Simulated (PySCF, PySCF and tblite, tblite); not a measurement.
# C₅H₁₂P₂: a path driven as pyramidal inversion, and NMR exchange, part 2 of 2

PySCF and tblite. Atoms count from 0. The steps go on from the part before.

## 9. The path in numbers

The job: settings as JSON, then the geometry in Å.

```
{"job": {"smiles": "C=C(C)P(C)CP", "charge": 0, "mult": 1, "motion": "inversion", "what": "phosphorus", "atoms": [6], "drives": [{"terms": [["t", [18, 5, 17, 6], 0.3333333333333333], ["t", [5, 17, 18, 6], 0.3333333333333333], ["t", [17, 18, 5, 6], 0.3333333333333333]], "neg": true, "n": 8}], "study": "path", "level": {"kind": "nmr", "xc": "B3LYP", "basis": "pcSseg-1"}, "fields": [360, 500, 800], "first": 2, "seed": 760, "kind": "path"}, "charge": 0, "multiplicity": 1}
C     -1.716957    -0.561628     1.814252
C     -1.262415    -0.244446     0.608670
C     -1.900837    -0.742691    -0.649855
P      0.218230     0.851634     0.552823
C      0.070655     1.604010    -1.126540
C      1.470354    -0.471478     0.136622
P      3.098706     0.377452    -0.162074
H     -2.562926    -1.215689     1.959440
H     -1.254181    -0.170721     2.705748
H     -1.169330    -1.225592    -1.297068
H     -2.683022    -1.462136    -0.415579
H     -2.346201     0.084045    -1.202191
H     -0.792535     2.267743    -1.142297
H     -0.019240     0.853927    -1.910220
H      0.967434     2.198189    -1.302006
H      1.543086    -1.163297     0.979361
H      1.180990    -1.025830    -0.761282
H      3.258234     0.807181     1.153219
H      3.890152    -0.751423     0.051515
```

Standard output:

```text
stationary points (kcal/mol above the start)
  n  kind          group   xTB      DFT    lowest mode
  0  minimum      C1       0.00     0.00      40.2
  1  saddle       C1      42.63    35.86   -1103.3
  2  minimum      C1       0.73     0.10      39.4

GFN2-xTB energies: T/K, barrier G, reaction G (kcal/mol), k forward, k back (1/s)
 150.00    41.59     0.77   7.81e-49   1.02e-47
 200.00    41.58     0.78   1.54e-33   1.09e-32
 250.00    41.56     0.79   2.45e-24   1.19e-23
 298.15    41.53     0.80   2.23e-18   8.56e-18
 350.00    41.51     0.81   8.78e-14    2.8e-13
 400.00    41.49     0.82    1.8e-10   5.02e-10
 500.00    41.45     0.84   7.98e-06   1.85e-05

B3LYP/pcSseg-1 + D3(BJ) energies: T/K, barrier G, reaction G (kcal/mol), k forward, k back (1/s)
 150.00    34.82     0.13    5.7e-39    8.8e-39
 200.00    34.81     0.14   3.85e-26   5.46e-26
 250.00    34.79     0.15   2.03e-18   2.74e-18
 298.15    34.76     0.16   2.05e-13   2.67e-13
 350.00    34.74     0.17   1.48e-09   1.89e-09
 400.00    34.72     0.18   8.97e-07   1.12e-06
 500.00    34.68     0.20    0.00726    0.00887
```

Barriers by level (kcal/mol; entropies in cal/(mol K)). Zero-point and thermal terms come from xTB in every row. ΔG‡ leaves symmetry out; the rate counts one path; effective ΔG‡, where given, is the barrier that would give that rate by Eyring's equation alone:

| level | ΔE‡ | with zero-point | ΔH‡ | ΔS‡ | ΔG‡ (298 K) | ΔE of reaction | k at 298 K (1/s) | effective ΔG‡ |
| --- | --- | --- | --- | --- | --- | --- | --- | --- |
| GFN2-xTB | 42.63 | 41.62 | 41.70 | 0.5 | 41.53 | 0.74 | 2.2e-18 | 41.53 |
| B3LYP/pcSseg-1 + D3(BJ) | 35.86 | 34.85 | 34.93 | 0.5 | 34.76 | 0.10 | 2.1e-13 | 34.76 |

Sites that the driver pairs across this motion, and where their lines would merge (no couplings; faster rotations or exchange between molecules can average them sooner):

| nucleus | sites: shielding (ppm) | proton frequency (MHz) | spread (Hz) | coalescence (K) | lines at 298 K |
| --- | --- | --- | --- | --- | --- |
| 31P | P6: 483.7; P6 (end): 491.6 | 800 | 2572 | 792 | – |
| 31P | P3: 332.6; P3 (end): 336.3 | 800 | 1210 | 766 | – |
| 1H | H16: 30.49; H16 (end): 29.50 | 800 | 787 | 752 | – |
| 1H | H15: 29.80; H15 (end): 30.74 | 800 | 752 | 751 | – |
| 1H | H17: 29.16; H17 (end): 29.47 | 800 | 247 | 718 | – |
| 13C | C5: 158.8; C5 (end): 157.7 | 800 | 212 | 714 | – |
| 13C | C1: 21.5; C1 (end): 20.6 | 800 | 181 | 709 | – |
| 1H | H12, H13, H14: 30.60; H12, H13, H14 (end): 30.78 | 800 | 143 | 702 | – |

Rows that set an atom against itself at the end compare its shielding in the two forms.

## 10. Shieldings, start: B3LYP/pcSseg-1 in tetrahydrofuran

The job: settings as JSON, then the geometry in Å.

```
{"job": {"kind": "nmr", "xc": "B3LYP", "basis": "pcSseg-1", "solvent": "tetrahydrofuran", "pop": false}, "charge": 0, "multiplicity": 1}
C     -1.716957    -0.561628     1.814252
C     -1.262415    -0.244446     0.608670
C     -1.900837    -0.742691    -0.649855
P      0.218230     0.851634     0.552823
C      0.070655     1.604010    -1.126540
C      1.470354    -0.471478     0.136622
P      3.098706     0.377452    -0.162074
H     -2.562926    -1.215689     1.959440
H     -1.254181    -0.170721     2.705748
H     -1.169330    -1.225592    -1.297068
H     -2.683022    -1.462136    -0.415579
H     -2.346201     0.084045    -1.202191
H     -0.792535     2.267743    -1.142297
H     -0.019240     0.853927    -1.910220
H      0.967434     2.198189    -1.302006
H      1.543086    -1.163297     0.979361
H      1.180990    -1.025830    -0.761282
H      3.258234     0.807181     1.153219
H      3.890152    -0.751423     0.051515
```

Standard output:

```text
coarse grid: 16120 points
cycle   1  E = -880.3094864918  dE =  4.863e-01  |g| = 4.984e-01  |ddm| = 3.931e+00
cycle   2  E = -880.2860247022  dE =  2.346e-02  |g| = 5.776e-01  |ddm| = 9.761e-01
cycle   3  E = -880.3740627538  dE = -8.804e-02  |g| = 5.400e-02  |ddm| = 5.398e-01
cycle   4  E = -880.3746079534  dE = -5.452e-04  |g| = 3.146e-02  |ddm| = 8.951e-02
cycle   5  E = -880.3748422655  dE = -2.343e-04  |g| = 8.248e-03  |ddm| = 2.915e-02
cycle   6  E = -880.3748583814  dE = -1.612e-05  |g| = 2.954e-03  |ddm| = 1.081e-02
cycle   7  E = -880.3748604190  dE = -2.038e-06  |g| = 8.061e-04  |ddm| = 3.298e-03
final grid: 144360 points
cycle   8  E = -880.4263911243  dE = -4.341e-05  |g| = 6.714e-03  |ddm| = 3.565e-02
cycle   9  E = -880.4263852863  dE =  5.838e-06  |g| = 8.150e-03  |ddm| = 1.335e-02
cycle  10  E = -880.4264024147  dE = -1.713e-05  |g| = 1.190e-03  |ddm| = 7.870e-03
cycle  11  E = -880.4264027407  dE = -3.260e-07  |g| = 2.824e-04  |ddm| = 1.177e-03
cycle  12  E = -880.4264027593  dE = -1.856e-08  |g| = 8.653e-05  |ddm| = 3.043e-04
cycle  13  E = -880.4264027609  dE = -1.670e-09  |g| = 2.473e-05  |ddm| = 1.143e-04
cycle  14  E = -880.4264027611  dE = -1.473e-10  |g| = 6.678e-06  |ddm| = 2.886e-05
converged SCF energy = -880.4264027611

GIAO shielding tensors (ppm)
atom      isotropic    diamagn.    paramagn.     s11        s22        s33       span
  0 C       50.891     252.433    -201.542    -58.659     75.283    136.047    194.706
  1 C       19.615     265.064    -245.450   -100.963      3.703    156.103    257.066
  2 C      160.730     246.916     -86.185    150.095    153.645    178.451     28.357
  3 P      331.956     969.409    -637.452    277.644    334.194    384.032    106.388
  4 C      168.029     253.750     -85.720    157.921    164.856    181.311     23.390
  5 C      159.325     257.020     -97.695    138.238    160.591    179.146     40.907
  6 P      485.181     965.620    -480.439    413.466    478.054    564.023    150.558
  7 H       26.028      31.014      -4.986     22.851     24.920     30.312      7.461
  8 H       26.143      32.614      -6.471     22.577     24.454     31.398      8.821
  9 H       29.552      31.988      -2.436     24.779     30.535     33.342      8.563
 10 H       29.809      30.054      -0.245     25.782     28.184     35.461      9.678
 11 H       29.794      30.279      -0.485     25.026     29.518     34.838      9.812
 12 H       30.672      31.195      -0.523     26.808     27.491     37.716     10.908
 13 H       30.651      33.167      -2.516     27.292     29.147     35.514      8.222
 14 H       30.271      30.565      -0.294     25.186     29.374     36.253     11.068
 15 H       29.727      34.295      -4.568     23.495     30.028     35.656     12.161
 16 H       30.201      34.326      -4.126     25.301     30.597     34.703      9.402
 17 H       29.131      29.880      -0.749     24.001     27.879     35.513     11.512
 18 H       28.644      28.774      -0.130     23.452     26.153     36.326     12.874
```

Wall time 30 s (1 thread of Arm Neoverse V1, shared host); peak memory 1.1 GiB.

This run: HOMO -6.42 eV, LUMO -0.20 eV; dipole 2.17 D.

## 11. Single-point energy, saddle of leg 1: B3LYP/pcSseg-1 in tetrahydrofuran

The job: settings as JSON, then the geometry in Å.

```
{"job": {"kind": "sp", "xc": "B3LYP", "basis": "pcSseg-1", "solvent": "tetrahydrofuran", "pop": false}, "charge": 0, "multiplicity": 1}
C     -1.831051    -0.391700     1.840248
C     -1.273184    -0.253387     0.644481
C     -1.861812    -0.846809    -0.597759
P      0.299348     0.700991     0.572312
C      0.134792     1.584051    -1.037666
C      1.431282    -0.665734     0.003521
P      3.067078     0.100424     0.295798
H     -2.739997    -0.953324     1.992021
H     -1.393464     0.060270     2.715237
H     -1.104499    -1.377041    -1.174072
H     -2.656942    -1.544350    -0.342194
H     -2.283614    -0.064024    -1.227811
H     -0.613277     2.368337    -0.930756
H     -0.142365     0.912940    -1.848700
H      1.096502     2.044870    -1.261868
H      1.297760    -1.562563     0.616377
H      1.317145    -0.910960    -1.055099
H      3.093894     1.145487     1.129899
H      4.162405    -0.347477    -0.333970
```

Standard output:

```text
coarse grid: 16120 points
cycle   1  E = -880.2576333388  dE =  6.125e-01  |g| = 4.820e-01  |ddm| = 4.007e+00
cycle   2  E = -880.2405806415  dE =  1.705e-02  |g| = 5.461e-01  |ddm| = 9.536e-01
cycle   3  E = -880.3192424947  dE = -7.866e-02  |g| = 4.676e-02  |ddm| = 5.111e-01
cycle   4  E = -880.3196217327  dE = -3.792e-04  |g| = 2.958e-02  |ddm| = 8.403e-02
cycle   5  E = -880.3198192473  dE = -1.975e-04  |g| = 8.724e-03  |ddm| = 2.830e-02
cycle   6  E = -880.3198379324  dE = -1.869e-05  |g| = 2.639e-03  |ddm| = 1.076e-02
cycle   7  E = -880.3198394400  dE = -1.508e-06  |g| = 7.387e-04  |ddm| = 2.851e-03
final grid: 144360 points
cycle   8  E = -880.3706157988  dE = -3.754e-05  |g| = 6.692e-03  |ddm| = 2.746e-02
cycle   9  E = -880.3706105312  dE =  5.268e-06  |g| = 8.005e-03  |ddm| = 1.303e-02
cycle  10  E = -880.3706270095  dE = -1.648e-05  |g| = 1.100e-03  |ddm| = 7.712e-03
cycle  11  E = -880.3706272852  dE = -2.756e-07  |g| = 2.847e-04  |ddm| = 1.130e-03
cycle  12  E = -880.3706273041  dE = -1.898e-08  |g| = 7.925e-05  |ddm| = 2.878e-04
cycle  13  E = -880.3706273056  dE = -1.427e-09  |g| = 2.135e-05  |ddm| = 1.053e-04
cycle  14  E = -880.3706273057  dE = -1.173e-10  |g| = 5.803e-06  |ddm| = 2.552e-05
converged SCF energy = -880.3706273057
```

Wall time 15 s (1 thread of Arm Neoverse V1, shared host); peak memory 0.76 GiB.

Key values: HOMO -5.17 eV, LUMO -0.26 eV; dipole 2.45 D.

## 12. Shieldings, end: B3LYP/pcSseg-1 in tetrahydrofuran

The job: settings as JSON, then the geometry in Å.

```
{"job": {"kind": "nmr", "xc": "B3LYP", "basis": "pcSseg-1", "solvent": "tetrahydrofuran", "pop": false}, "charge": 0, "multiplicity": 1}
C     -1.865064    -0.642657     1.777617
C     -1.298716    -0.274665     0.635795
C     -1.812425    -0.719050    -0.698091
P      0.177739     0.821102     0.768598
C      0.143686     1.676404    -0.870648
C      1.458050    -0.479660     0.373452
P      3.133652     0.324906     0.416230
H     -2.718363    -1.302364     1.813559
H     -1.489714    -0.290598     2.724562
H     -1.019489    -1.168282    -1.295104
H     -2.605894    -1.452774    -0.570553
H     -2.213045     0.128720    -1.252663
H     -0.752343     2.292821    -0.922919
H      0.164407     0.979307    -1.707065
H      1.011391     2.333448    -0.924987
H      1.426714    -1.213122     1.185526
H      1.270426    -0.986710    -0.576573
H      3.099434     0.808214    -0.891443
H      3.833673    -0.813911     0.016017
```

Standard output:

```text
coarse grid: 16120 points
cycle   1  E = -880.3101131430  dE =  4.817e-01  |g| = 4.985e-01  |ddm| = 3.932e+00
cycle   2  E = -880.2866972194  dE =  2.342e-02  |g| = 5.776e-01  |ddm| = 9.752e-01
cycle   3  E = -880.3747035678  dE = -8.801e-02  |g| = 5.467e-02  |ddm| = 5.398e-01
cycle   4  E = -880.3752599357  dE = -5.564e-04  |g| = 3.195e-02  |ddm| = 8.869e-02
cycle   5  E = -880.3755006833  dE = -2.407e-04  |g| = 8.323e-03  |ddm| = 2.932e-02
cycle   6  E = -880.3755171359  dE = -1.645e-05  |g| = 2.970e-03  |ddm| = 1.080e-02
cycle   7  E = -880.3755191840  dE = -2.048e-06  |g| = 8.051e-04  |ddm| = 3.293e-03
final grid: 144360 points
cycle   8  E = -880.4268447597  dE = -4.397e-05  |g| = 6.784e-03  |ddm| = 3.460e-02
cycle   9  E = -880.4268388346  dE =  5.925e-06  |g| = 8.221e-03  |ddm| = 1.345e-02
cycle  10  E = -880.4268562378  dE = -1.740e-05  |g| = 1.206e-03  |ddm| = 7.928e-03
cycle  11  E = -880.4268565713  dE = -3.336e-07  |g| = 2.926e-04  |ddm| = 1.191e-03
cycle  12  E = -880.4268565915  dE = -2.017e-08  |g| = 7.973e-05  |ddm| = 3.040e-04
cycle  13  E = -880.4268565930  dE = -1.436e-09  |g| = 2.257e-05  |ddm| = 1.107e-04
cycle  14  E = -880.4268565931  dE = -1.251e-10  |g| = 5.824e-06  |ddm| = 2.614e-05
converged SCF energy = -880.4268565931

GIAO shielding tensors (ppm)
atom      isotropic    diamagn.    paramagn.     s11        s22        s33       span
  0 C       51.089     251.969    -200.880    -57.930     75.515    135.683    193.612
  1 C       18.578     264.948    -246.370   -103.070      2.678    156.125    259.194
  2 C      160.594     247.237     -86.642    150.304    153.022    178.457     28.153
  3 P      335.380     969.111    -633.730    281.160    338.452    386.529    105.369
  4 C      168.455     254.059     -85.604    157.981    166.266    181.118     23.136
  5 C      158.312     256.791     -98.478    142.292    151.230    181.414     39.122
  6 P      493.742     965.527    -471.785    435.612    472.892    572.724    137.113
  7 H       26.053      30.878      -4.825     22.904     24.946     30.308      7.404
  8 H       26.123      32.214      -6.091     22.547     24.509     31.315      8.767
  9 H       29.617      32.425      -2.808     24.805     30.703     33.342      8.537
 10 H       29.835      30.294      -0.459     25.805     28.202     35.497      9.692
 11 H       29.797      30.654      -0.857     25.022     29.579     34.792      9.770
 12 H       30.698      31.534      -0.836     26.618     27.660     37.816     11.198
 13 H       30.692      33.944      -3.253     27.549     29.052     35.474      7.924
 14 H       30.598      31.426      -0.828     25.900     29.329     36.565     10.666
 15 H       30.616      33.431      -2.815     25.268     30.121     36.460     11.192
 16 H       29.287      35.051      -5.764     23.564     30.206     34.092     10.528
 17 H       29.260      30.148      -0.888     23.515     29.233     35.032     11.517
 18 H       28.769      28.912      -0.143     23.550     26.285     36.473     12.922
```

Run time: 30 s. Hardware: 1 thread of Arm Neoverse V1, shared host; peak memory 1.1 GiB.

Key values: HOMO -6.43 eV, LUMO -0.17 eV; dipole 3.14 D.

## 13. Second level: B3LYP/pcSseg-1 + D3(BJ), IEF-PCM tetrahydrofuran

Changed since step 9:

```diff
@@ -1,2 +1,2 @@
-{"job": {"smiles": "C=C(C)P(C)CP", "charge": 0, "mult": 1, "motion": "inversion", "what": "phosphorus", "atoms": [6], "drives": [{"terms": [["t", [18, 5, 17, 6], 0.3333333333333333], ["t", [5, 17, 18, 6], 0.3333333333333333], ["t", [17, 18, 5, 6], 0.3333333333333333]], "neg": true, "n": 8}], "study": "path", "level": {"kind": "nmr", "xc": "B3LYP", "basis": "pcSseg-1"}, "fields": [360, 500, 800], "first": 2, "seed": 760, "kind": "path"}, "charge": 0, "multiplicity": 1}
+{"job": {"smiles": "C=C(C)P(C)CP", "charge": 0, "mult": 1, "motion": "inversion", "what": "phosphorus", "atoms": [6], "drives": [{"terms": [["t", [18, 5, 17, 6], 0.3333333333333333], ["t", [5, 17, 18, 6], 0.3333333333333333], ["t", [17, 18, 5, 6], 0.3333333333333333]], "neg": true, "n": 8}], "study": "path", "level": {"kind": "nmr", "xc": "B3LYP", "basis": "pcSseg-1", "wide": true, "solvent": "tetrahydrofuran"}, "fields": [360, 500, 800], "first": 2, "seed": 760, "kind": "pathvar"}, "charge": 0, "multiplicity": 1}
 C     -1.716957    -0.561628     1.814252
```

Standard output:

```text
stationary points (kcal/mol above the start)
  n  kind          group   xTB      DFT    lowest mode
  0  minimum      C1       0.00     0.00      40.2
  1  saddle       C1      42.63    35.12   -1103.3
  2  minimum      C1       0.73    -0.28      39.4

GFN2-xTB energies: T/K, barrier G, reaction G (kcal/mol), k forward, k back (1/s)
 150.00    41.59     0.77   7.81e-49   1.02e-47
 200.00    41.58     0.78   1.54e-33   1.09e-32
 250.00    41.56     0.79   2.45e-24   1.19e-23
 298.15    41.53     0.80   2.23e-18   8.56e-18
 350.00    41.51     0.81   8.78e-14    2.8e-13
 400.00    41.49     0.82    1.8e-10   5.02e-10
 500.00    41.45     0.84   7.98e-06   1.85e-05

B3LYP/pcSseg-1 + D3(BJ) energies: T/K, barrier G, reaction G (kcal/mol), k forward, k back (1/s)
 150.00    34.82     0.13    5.7e-39    8.8e-39
 200.00    34.81     0.14   3.85e-26   5.46e-26
 250.00    34.79     0.15   2.03e-18   2.74e-18
 298.15    34.76     0.16   2.05e-13   2.67e-13
 350.00    34.74     0.17   1.48e-09   1.89e-09
 400.00    34.72     0.18   8.97e-07   1.12e-06
 500.00    34.68     0.20    0.00726    0.00887

B3LYP/pcSseg-1 + D3(BJ), IEF-PCM tetrahydrofuran energies: T/K, barrier G, reaction G (kcal/mol), k forward, k back (1/s)
 150.00    34.08    -0.25    6.9e-38   2.95e-38
 200.00    34.06    -0.24    2.5e-25   1.35e-25
 250.00    34.04    -0.23   9.06e-18   5.66e-18
 298.15    34.02    -0.22   7.17e-13   4.92e-13
 350.00    34.00    -0.21   4.31e-09   3.17e-09
 400.00    33.97    -0.20   2.29e-06   1.77e-06
 500.00    33.93    -0.18     0.0153     0.0127
```

Barriers by level (kcal/mol; entropies in cal/(mol K)). Zero-point and thermal terms come from xTB in every row. ΔG‡ leaves symmetry out; the rate counts one path; effective ΔG‡, where given, is the barrier that would give that rate by Eyring's equation alone:

| level | ΔE‡ | with zero-point | ΔH‡ | ΔS‡ | ΔG‡ (298 K) | ΔE of reaction | k at 298 K (1/s) | effective ΔG‡ |
| --- | --- | --- | --- | --- | --- | --- | --- | --- |
| GFN2-xTB | 42.63 | 41.62 | 41.70 | 0.5 | 41.53 | 0.74 | 2.2e-18 | 41.53 |
| B3LYP/pcSseg-1 + D3(BJ) | 35.86 | 34.85 | 34.93 | 0.5 | 34.76 | 0.10 | 2.1e-13 | 34.76 |
| B3LYP/pcSseg-1 + D3(BJ), IEF-PCM tetrahydrofuran | 35.12 | 34.11 | 34.18 | 0.5 | 34.02 | -0.28 | 7.2e-13 | 34.02 |

## 14. Results

What follows sums up all 2 parts.

| quantity | value |
| --- | --- |
| barrier (B3LYP/pcSseg-1 + D3(BJ)) | ΔE‡ 35.9, ΔG‡(298 K) 34.8 kcal/mol |
| barrier (GFN2-xTB) | ΔE‡ 42.6 kcal/mol |
| rate at 298 K | 2.1e-13 s⁻¹ |
| end of the path | 0.1 kcal/mol from the start |
| stages that failed or stayed incomplete | 1 |

What this shows: The barrier is 35.9 kcal/mol at the DFT level (xTB: 42.6); with thermal terms and the count of paths the DFT value gives a rate of 2.1e-13 s⁻¹ at 298 K. An error of 1.4 kcal/mol changes that rate tenfold. The moving atom is hydrogen and the barrier is narrow, so tunnelling, which is left out, should speed the exchange. B3LYP/pcSseg-1 + D3(BJ), IEF-PCM tetrahydrofuran moves the barrier from 35.9 to 35.1 kcal/mol.
